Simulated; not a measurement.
# NClO (nitrosyl chloride) at CCSDT/STO-3G

Aim: the electronic atomisation energy of NClO (nitrosyl chloride) at CCSDT/STO-3G, from 4 runs. 

Program for the calculation: unnamed code.

51 further runs of the same task are left out: 3 that didn't finish, 48 set aside as unsound or not needed.

## Step 1: The structure to begin with

NClO has 3 atoms, charge 0, and is taken as a singlet. As SMILES, `O=NCl`. The shape is that of a GFN2-xTB optimisation.

Bond lengths: O1–N2 1.163 Å, N2–Cl3 1.793 Å. Angles: O1–N2–Cl3 115.6°.

## Step 2: The energy at CCSDT/STO-3G

File in.yaml:

```yaml
basis:
  gaussian: {orbitals: STO-3G}
crystal:
  periodic: [false, false, false]
  atoms:
    - {symbol: O, position_ang: [0.995450, -0.326040, 0.512650]}
    - {symbol: N, position_ang: [0.005860, -0.551390, -0.056070]}
    - {symbol: Cl, position_ang: [-1.001310, 0.877440, -0.456580]}
correlation: {method: ccsdt, frozen_orbitals: {Cl: 5, "N": 1, O: 1}}
accuracy: high
scf: {omitted_lower_state_checks: [cluster_reference, increment]}
```

Command:

```sh
dft run in.yaml --threads 1 --pin off --max-ram 2610MiB --events-out events.jsonl --progress --plain --runs-dir runs
```

Log:

```text
Warning: RAYON_NUM_THREADS=1 ignored (pool sized by the plan → 1); use --threads N
Functional definition: HF
  name "HF"
  exchange = exact_x
  correlation = 0
these checks for a lower state are left out or cut short: cluster_reference, increment
328 factors; integrals over basis functions are off by at most 3.2e-8 eV
mean field evaluation 1: about -15836.1807 eV, gradient 2.4e1 eV
mean field evaluation 2: about -15836.3012 eV, gradient 2.4e1 eV
mean field evaluation 4: about -15838.7561 eV, gradient 2.8e0 eV
mean field evaluation 8: about -15838.8422 eV, gradient 2.8e-2 eV
mean field evaluation 16: about -15838.8366 eV, gradient 1.4e-8 eV
mean field -15838.83660605 eV, -582.0665093234 hartree, gradient 1.4e-8 eV, S^2 0.000000; 0 other end points of the search recorded, 0 dependent functions left out; unrestricted orbitals would lower it
7 core orbitals not correlated: weight in the atoms' cores, before any rotation towards them, 1.000 or more for the frozen orbitals, at most 0.000 for the correlated occupied ones
reference -15838.83660605 eV, -582.0665093234 hartree; 9, 9 occupied and 3, 3 virtual orbitals, 328 factors
second order -3.90025058 eV of doubles, -0.00000000 eV of singles
cycle   1  -4.04444188 eV  change   -1.4e-1 eV  update   1.1e-1
cycle   2  -4.33713880 eV  change   -2.9e-1 eV  update   5.8e-2
cycle   3  -4.55583792 eV  change   -2.2e-1 eV  update   2.9e-2
cycle   4  -4.56404146 eV  change   -8.2e-3 eV  update   9.9e-3
cycle   5  -4.56890931 eV  change   -4.9e-3 eV  update   6.1e-3
cycle   6  -4.57261138 eV  change   -3.7e-3 eV  update   2.6e-3
cycle   7  -4.57297513 eV  change   -3.6e-4 eV  update   1.6e-3
cycle   8  -4.57186873 eV  change    1.1e-3 eV  update   5.7e-4
cycle   9  -4.57227344 eV  change   -4.0e-4 eV  update   2.6e-4
cycle  10  -4.57256107 eV  change   -2.9e-4 eV  update   1.2e-4
cycle  11  -4.57258353 eV  change   -2.2e-5 eV  update   4.9e-5
cycle  12  -4.57260535 eV  change   -2.2e-5 eV  update   2.1e-5
cycle  13  -4.57260354 eV  change    1.8e-6 eV  update   1.1e-5
cycle  14  -4.57259536 eV  change    8.2e-6 eV  update   5.7e-6
cycle  15  -4.57260518 eV  change   -9.8e-6 eV  update   3.2e-6
cycle  16  -4.57260685 eV  change   -1.7e-6 eV  update   1.5e-6
cycle  17  -4.57260682 eV  change    2.4e-8 eV  update   7.9e-7
cycle  18  -4.57260603 eV  change    8.0e-7 eV  update   3.8e-7
cycle  19  -4.57260583 eV  change    2.0e-7 eV  update   1.3e-7
cycle  20  -4.57260580 eV  change    2.7e-8 eV  update   7.3e-8
cycle  21  -4.57260569 eV  change    1.2e-7 eV  update   5.1e-8
cycle  22  -4.57260526 eV  change    4.3e-7 eV  update   9.6e-8
cycle  23  -4.57260516 eV  change    9.9e-8 eV  update   4.7e-8
cycle  24  -4.57260511 eV  change    4.9e-8 eV  update   1.9e-8
cycle  25  -4.57260510 eV  change    1.1e-8 eV  update   7.6e-9
cycle  26  -4.57260510 eV  change    2.8e-9 eV  update   4.2e-9
cycle  27  -4.57260510 eV  change   -1.5e-9 eV  update   1.3e-9
Total energy: -15843.40921115 eV, -582.2345494614 hartree
Checks for a lower state left out: cluster_reference, increment
```

It took 0.38 s on 1 thread of Arm Neoverse V1, shared host.

## Step 3: The Cl atom at the same level

File input.yaml:

```yaml
crystal:
  periodic: [false, false, false]
  atoms:
    - {symbol: Cl, position_ang: [0.000000, 0.000000, 0.000000]}
basis:
  gaussian:
    orbitals: STO-3G
accuracy: high
scf:
  omitted_lower_state_checks: [cluster_reference, increment]
magnetization:
  spin_polarized: true
  initial_magnetization: 1
correlation:
  method: ccsdt
  frozen_orbitals: {Cl: 5}
```

Run the same way, it converges to -454.54219 Eh (log not shown).

## Step 4: The N atom at the same level

File molecule.yaml:

```yaml
crystal:
  periodic: [false, false, false]
  atoms:
    - {symbol: "N", position_ang: [0.000000, 0.000000, 0.000000]}
basis:
  gaussian:
    orbitals: STO-3G
magnetization:
  spin_polarized: true
  initial_magnetization: 3
correlation:
  method: ccsdt
  frozen_orbitals: {"N": 1}
accuracy: high
scf:
  omitted_lower_state_checks: [cluster_reference, increment]
```

Run the same way, it converges to -53.71901 Eh (log not shown).

## Step 5: The O atom, same level

File input.yaml:

```yaml
crystal:
  periodic: [false, false, false]
  atoms:
    - {symbol: O, position_ang: [0.000000, 0.000000, 0.000000]}
basis:
  gaussian:
    orbitals: STO-3G
magnetization:
  spin_polarized: true
  initial_magnetization: 2
correlation:
  method: ccsdt
  frozen_orbitals: {O: 1}
accuracy: high
scf:
  omitted_lower_state_checks: [cluster_reference, increment]
```

Run the same way, it converges to -73.80415 Eh (log not shown).

## Step 6: Outcome

Level: CCSDT/STO-3G, 7 core orbitals frozen.

| quantity | value |
| --- | --- |
| molecule: total energy | -582.23455 Eh |
| molecule: correlation energy (7 core orbitals frozen) | -168.0 mEh |
| molecule: T1 diagnostic | 0.020 |
| Cl atom: total energy | -454.54219 Eh |
| Cl atom: correlation energy (5 core orbitals frozen) | 0.0 mEh |
| Cl atom: ⟨S²⟩ of the reference determinant | 0.750 |
| Cl atom: T1 diagnostic | 0.000 |
| N atom: total energy | -53.71901 Eh |
| N atom: correlation energy (1 core orbital frozen) | 0.0 mEh |
| N atom: ⟨S²⟩ of the reference determinant | 3.750 |
| N atom: T1 diagnostic | 0.000 |
| O atom: total energy | -73.80415 Eh |
| O atom: correlation energy (1 core orbital frozen) | 0.0 mEh |
| O atom: ⟨S²⟩ of the reference determinant | 2.000 |
| O atom: T1 diagnostic | 0.000 |
| electronic atomisation energy | 4.604 eV |

In words: Taking the molecule apart into free atoms costs 4.60 eV (444 kJ/mol), before zero-point energy and without spin-orbit coupling. In a minimal basis such a difference can be off by several eV, whatever the method. The T1 diagnostic (molecule) of 0.020 is above the customary mark for such species, so a single reference may not serve. The restricted solution (molecule) is unstable to spin breaking: an unrestricted one lies lower.
